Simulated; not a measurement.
# CrB3: one candidate structure

Where does CrB3 go from the start given, TiAl3 (D0_22) type (I4/mmm, No. 139)?

Program: an electronic-structure code. Level of theory: DFT PBE, scalar-relativistic, plane waves, PAW. These are calculated values, not measurements.

## (1) The starting structure

Symmetry: I4/mmm, No. 139, tetragonal system. The conventional cell has a = 3.037 Å, b = 3.037 Å, c = 6.783 Å, α = 90.00°, β = 90.00°, γ = 90.00°. Cr (site symmetry 4/mmm) has 12 B at 2.15 to 2.28 Å as nearest neighbours. B (site symmetry -4m2) is surrounded by 8 B at 2.15 to 2.28 Å and 4 Cr at 2.28 Å.

Structure file:

```xyz
4
Lattice="-1.5184 1.5184 3.3917 1.5184 -1.5184 3.3917 1.5184 1.5184 -3.3917" Properties=species:S:1:pos:R:3 pbc="T T T"
Cr    0.0000    0.0000    0.0000
B     0.0000    0.0000    3.3917
B     1.5184    0.0000    1.6959
B     0.0000    1.5184    1.6959
```

## (2) Probe: one point at the start

input.yaml reads:

```yaml
crystal:
  lattice:
    - [-1.5183946663, 1.5183946663, 3.3917387351]
    - [1.5183946663, -1.5183946663, 3.3917387351]
    - [1.5183946663, 1.5183946663, -3.3917387351]
  atoms:
    - { symbol: Cr, position: [0.0, 0.0, 0.0], spin: 3.0 }
    - { symbol: B, position: [0.5, 0.5, 0.0] }
    - { symbol: B, position: [0.25, 0.75, 0.5] }
    - { symbol: B, position: [0.75, 0.25, 0.5] }
basis:
  ecutwfc: 420
kpoints:
  mp_grid: { grid: [8, 8, 8] }
hamiltonian:
  xc: pbe
scf:
  occupations: { method: gaussian, width: 0.1 }
  lower_state_search: "off"
output:
  forces: true
  stress: true
  eigenvalues: true
  populations: true
magnetization:
  spin_polarized: true
```

The run is started by

```console
$ dft run input.yaml --threads 1 --pin off --max-ram 2560MiB --backend cpu --events-out ev --progress --plain --runs-dir out
```

The program printed, cut to the lines that bear on the results:

```text
Warning: RAYON_NUM_THREADS=1 ignored (pool sized by the plan → 1); use --threads N
[...]
Pseudopotentials: kind: paw
Pseudopotential: Cr, paw, valence charge 14, recommended cutoff 420 eV (normal), Cr.paw
Pseudopotential: B, paw, valence charge 3, recommended cutoff 420 eV (normal), B.paw
Functional definition: PBE
[...]
Crystal: 4 atoms, lattice volume = 31.279 Å³
Basis set: ecut = 420 eV, 607 PW (Γ), exchange–correlation on 54×54×54 points (8 copies of the dense FFT grid, shifted against one another)
Bands: 17, of which v1, the nominal top of the filled ones, is band 12 counted from 1 (11 counted from 0)
Symmetry: 16 space group operations
Space group: I4/mmm (ITA 139), of the structure as read, at distance tolerance 3.2e-5 Å
[...]
  atom   3  B     -0.00000000     0.00000000     0.00000000
  atom   4  B      0.00000000    -0.00000000     0.00000000
[...]
--- Stress (GPa, compression-positive) ---
      -27.997493      -0.000000       0.000000
       -0.000000     -27.997493       0.000000
        0.000000       0.000000     -13.230556
  P = ⅓ Tr σ = -23.0752 GPa (-230.752 kbar)
--- Band table (eV; the first three rows and the last of 118) ---
  k-point 0 ↑: bands = ["-56.9715", "-28.3980", "-28.3980", "-28.2677", "0.1403", "9.6123", "9.8865", "10.9173", "11.0471", "11.0471", "14.6066", "15.7648", "15.7648", "17.3681", "18.0256", "18.0256", "19.0423"]
[...]
--- Löwdin populations: 4 sites ---
  site symbol       q [e]    m [muB]
     0     Cr     13.5561     0.5985
     1      B      3.1067     0.0295
     2      B      3.1373    -0.0085
     3      B      3.1373    -0.0085
  spilling = 0.002723 (of n_electrons = 23.000000)
```

Run time: 3.6 s. Hardware: 1 thread of Intel Xeon 6975P-C (Granite Rapids), shared host; peak memory 0.4 GiB.

Site by site:

```csv
atom,moment in the atom's sphere (μB),Löwdin electrons
Cr1,0.53,13.56
B2,0.02,3.11
B3,-0.01,3.14
B4,-0.01,3.14
```

The probe gives pressure -23.1 GPa, largest force 0.00 eV/Å, gap on this mesh none (metal). Stress or forces are large, so a loose relaxation on a coarse mesh comes first.

(Part 1 of 3 ends here.)
